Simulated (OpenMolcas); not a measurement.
**doublet CH2BrCl+: levels of theory compared**

We compute a comparison of 5 runs (UHF/3-21G, UHF/def2-SVPD, U-revPBE/def2-SVPD, UBLYP/def2-SVPD, ROMP2/def2-SVPD) of doublet CH2BrCl+. 

Program for the calculation: OpenMolcas 26.06.

**1. The structure to begin with**

CH2BrCl+: 5 atoms, total charge +1, spin state doublet. SMILES of the parent species: `ClCBr`. The coordinates come from a PBE0-D4/def2-TZVP relaxation. That shape belongs to the parent species and isn't relaxed for this state.

Bond lengths: Cl1–C2 1.755 Å, C2–Br3 1.930 Å, C2–H4 1.085 Å, C2–H5 1.085 Å. Angles: Cl1–C2–Br3 113.3°, Cl1–C2–H4 108.8°, Cl1–C2–H5 108.8°, Br3–C2–H4 107.1°, Br3–C2–H5 107.1°, H4–C2–H5 111.8°.

**2. The energy at UHF/3-21G (run 1)**

Input file coord.xyz:

```xyz
5

Cl    -1.615160     0.158590     0.518920
C      0.000480     0.049280    -0.158560
Br     1.312450    -0.602100     1.097990
H      0.318120     1.039590    -0.466820
H     -0.015900    -0.645360    -0.991530
```

Input file run.inp:

```
>>> EXPORT MOLCAS_PRINT=2
&GATEWAY
BASLIB
$CurrDir
COORD
coord.xyz
BASIS
3-21G
GROUP
NoSym
&SEWARD
&SCF
UHF
CHARGE
1
SPIN
2
THRESHOLDS
1e-10 1e-07 1e-07 1e-05
PRORBITALS
0
```

The basis set 3-21G is read from a file made from the Basis Set Exchange's data (not shown).

Run with:

```console
$ export MOLCAS_MEM=1860
$ pymolcas run.inp > run.log
```

Output:

```text
--- Start Module: gateway ---
[...]
--- Stop Module: gateway /rc=_RC_ALL_IS_WELL_ ---
--- Start Module: seward ---
[...]
      Basis functions           48
--- Stop Module: seward /rc=_RC_ALL_IS_WELL_ ---
--- Start Module: scf ---
[...]
       Convergence after  24 Iterations
[...]
::    Total SCF energy                              -3055.7704624948
[...]
      Total spin, S                                     0.5024974482
[...]
      Total electronic charge=   59.000000
      Total            charge=    1.000000
[...]
      Dipole Moment (debye):
      Origin of the operator (angstrom)=    0.3706   -0.3204    0.7930
                   X=  2.6266E+00               Y=  1.9121E-03               Z= -1.6782E+00           Total=  3.1170E+00
      Center of Charge (angstrom)
[...]
--- Stop Module: scf /rc=_RC_ALL_IS_WELL_ ---
[...]
```

Wall time 2.4 s (1 thread of Arm Neoverse V2, shared host); peak memory 0.38 GiB.

**3. A single-point energy at UHF/def2-SVPD (run 2)**

Input file job.input:

```
&gateway
  baslib
  $CurrDir
  coord
  5
  angstrom
  Cl      -1.615160       0.158590       0.518920
  C        0.000480       0.049280      -0.158560
  Br       1.312450      -0.602100       1.097990
  H        0.318120       1.039590      -0.466820
  H       -0.015900      -0.645360      -0.991530
  basis
  def2-SVPD
  group
  NoSym

&seward

&scf
  uhf
  charge
  1
  spin
  2
  thresholds
  1e-10 1e-07 1e-07 1e-05
  prorbitals
  1 1
```

The basis set def2-SVPD is read from a file made from the Basis Set Exchange's data (not shown).

Run with:

```console
$ export MOLCAS_MEM=1860
$ pymolcas job.input > job.log
```

Output:

```text
--- Start Module: gateway ---
[...]
--- Stop Module: gateway /rc=_RC_ALL_IS_WELL_ ---
--- Start Module: seward ---
[...]
      Basis functions          104
--- Stop Module: seward /rc=_RC_ALL_IS_WELL_ ---
[...]
--- Start Module: scf ---
[...]
       Convergence after  24 Iterations
[...]
::    Total SCF energy                              -3070.0865639516
[...]
      Total spin, S                                     0.5048200801
[...]
      Total electronic charge=   59.000000
      Total            charge=    1.000000
[...]
      Dipole Moment (debye):
      Origin of the operator (angstrom)=    0.3706   -0.3204    0.7930
                   X=  2.2262E+00               Y=  3.1862E-02               Z= -1.5195E+00           Total=  2.6955E+00
      Center of Charge (angstrom)
[...]
--- Stop Module: scf /rc=_RC_ALL_IS_WELL_ ---
[...]
```

Wall time 15 s (1 thread of Arm Neoverse V2, shared host); peak memory 0.59 GiB.

**4. A single-point energy at U-revPBE/def2-SVPD (run 3)**

Input file calc.input:

```
>>> EXPORT MOLCAS_PRINT=2

&GATEWAY
 BasLib
 $CurrDir
 Coord
 5
 angstrom
 Cl      -1.615160       0.158590       0.518920
 C        0.000480       0.049280      -0.158560
 Br       1.312450      -0.602100       1.097990
 H        0.318120       1.039590      -0.466820
 H       -0.015900      -0.645360      -0.991530
 Basis
 def2-SVPD
 Group
 NoSym

&SEWARD
 GridInput
 Grid=UltraFine
 End of Grid

&SCF
 UHF
 Charge
 1
 Spin
 2
 KSDFT
 revPBE
 Thresholds
 1e-10 1e-07 1e-07 1e-05
 PrOrbitals
 0
```

The basis set def2-SVPD is read from a file made from the Basis Set Exchange's data (not shown).

Run with:

```console
$ export MOLCAS_MEM=1860
$ pymolcas calc.input > calc.log
```

Output:

```text
--- Start Module: gateway ---
[...]
--- Stop Module: gateway /rc=_RC_ALL_IS_WELL_ ---
--- Start Module: seward ---
[...]
      Basis functions          104
--- Stop Module: seward /rc=_RC_ALL_IS_WELL_ ---
[...]
--- Start Module: scf ---
[...]
       Convergence after  31 Iterations
[...]
::    Total KS-DFT energy                           -3072.4895691259
[...]
      Total spin, S                                     0.5005329003
[...]
      Total electronic charge=   59.000000
      Total            charge=    1.000000
[...]
      Dipole Moment (debye):
      Origin of the operator (angstrom)=    0.3706   -0.3204    0.7930
                   X= -6.7213E-01               Y=  7.9536E-01               Z= -2.1262E+00           Total=  2.3675E+00
      Center of Charge (angstrom)
[...]
--- Stop Module: scf /rc=_RC_ALL_IS_WELL_ ---
[...]
```

Wall time 65 s (1 thread of Arm Neoverse V2, shared host); peak memory 0.59 GiB.

Run 4 isn't shown in full; the table further down has it.

**5. A single-point energy at ROMP2/def2-SVPD (run 5)**

Input file run.input:

```
>>> EXPORT MOLCAS_PRINT=2
&GATEWAY
BasLib=$CurrDir
BasisSet
Cl.def2-SVPD....
Cl1 -1.615160 0.158590 0.518920 angstrom
End of Basis
BasisSet
C.def2-SVPD....
C2 0.000480 0.049280 -0.158560 angstrom
End of Basis
BasisSet
Br.def2-SVPD....
Br3 1.312450 -0.602100 1.097990 angstrom
End of Basis
BasisSet
H.def2-SVPD....
H4 0.318120 1.039590 -0.466820 angstrom
H5 -0.015900 -0.645360 -0.991530 angstrom
End of Basis
&SEWARD
&SCF
UHF
Charge=1
Spin=2
Thresholds=1e-10 1e-07 1e-07 1e-05
PrOrbitals=0
&RASSCF
FileOrb=$Project.UnaOrb
Spin=2
Nactel=1 0 0
Inactive=29
Ras2=1
OutOrbitals=Canonical
OrbListing=Nothing
&CASPT2
IPEA=0.0
Frozen=15
```

The basis set def2-SVPD is read from a file made from the Basis Set Exchange's data (not shown).

Run with:

```console
$ export MOLCAS_MEM=1860
$ pymolcas run.input > run.log
```

Output:

```text
--- Start Module: gateway ---
[...]
--- Stop Module: gateway /rc=_RC_ALL_IS_WELL_ ---
[...]
      Basis functions          104
[...]
       Convergence after  23 Iterations
[...]
::    Total SCF energy                              -3070.0865639516
[...]
      Total spin, S                                     0.5048200976
[...]
--- Start Module: rasscf ---
[...]
      Number of active orbitals                  1
[...]
      Spin quantum number                      0.5
[...]
      Active orbitals                            1
[...]
      Number of CSFs                             1
[...]
      Number of root(s) required                 1
[...]
      Convergence after  7 iterations
[...]
      printout of CI-coefficients larger than  0.05 for root  1
      energy=   -3070.082207
      conf/sym  1     Coeff  Weight
             1  u   1.00000 1.00000
      Natural orbitals and occupation numbers for root  1
      sym 1:   1.000000
      ************************************************************************************************************************
      *                                                    Final results                                                     *
[...]
::    RASSCF root number  1 Total energy:  -3070.08220676
[...]
      Total electronic charge=   59.000000
      Total            charge=    1.000000
[...]
      Dipole Moment (debye):
      Origin of the operator (angstrom)=    0.3706   -0.3204    0.7930
                   X=  2.2208E+00               Y=  3.4308E-02               Z= -1.5239E+00           Total=  2.6936E+00
      Center of Charge (angstrom)
[...]
--- Stop Module: rasscf /rc=_RC_ALL_IS_WELL_ ---
[...]
--- Start Module: caspt2 ---
[...]
      E2 (Variational):          -0.5122762402
      Total energy:           -3070.5944829958
[...]
      Reference weight:           0.85437
[...]
::    CASPT2 Root  1     Total energy:  -3070.59448300
[...]
```

Run time: 22 s. Hardware: 1 thread of Arm Neoverse V2, shared host; peak memory 0.59 GiB.

**6. The series**

```
run               level  integration grid  frozen core orbitals   energy (Eh)  HOMO energy (eV)  LUMO energy (eV)   ⟨S²⟩  wall time
  1           UHF/3-21G                 –                     –  -3055.770462            -17.85             -8.96  0.755      2.4 s
  2       UHF/def2-SVPD                 –                     –  -3070.086564            -17.75             -8.81  0.760       15 s
  3  U-revPBE/def2-SVPD         UltraFine                     –  -3072.489569            -13.70            -13.56  0.751       65 s
  4     UBLYP/def2-SVPD         UltraFine                     –  -3072.806115            -13.56            -13.48  0.751       51 s
  5     ROMP2/def2-SVPD                 –                    15  -3070.594483                 –                 –      –       22 s
```

**7. What came out**

| quantity | value |
| --- | --- |
| run 5: total energy | -3070.59448 Eh |

In words: Totals of different functionals can't be ranked against each other. All runs together took 2.6 min, the longest 65 s.
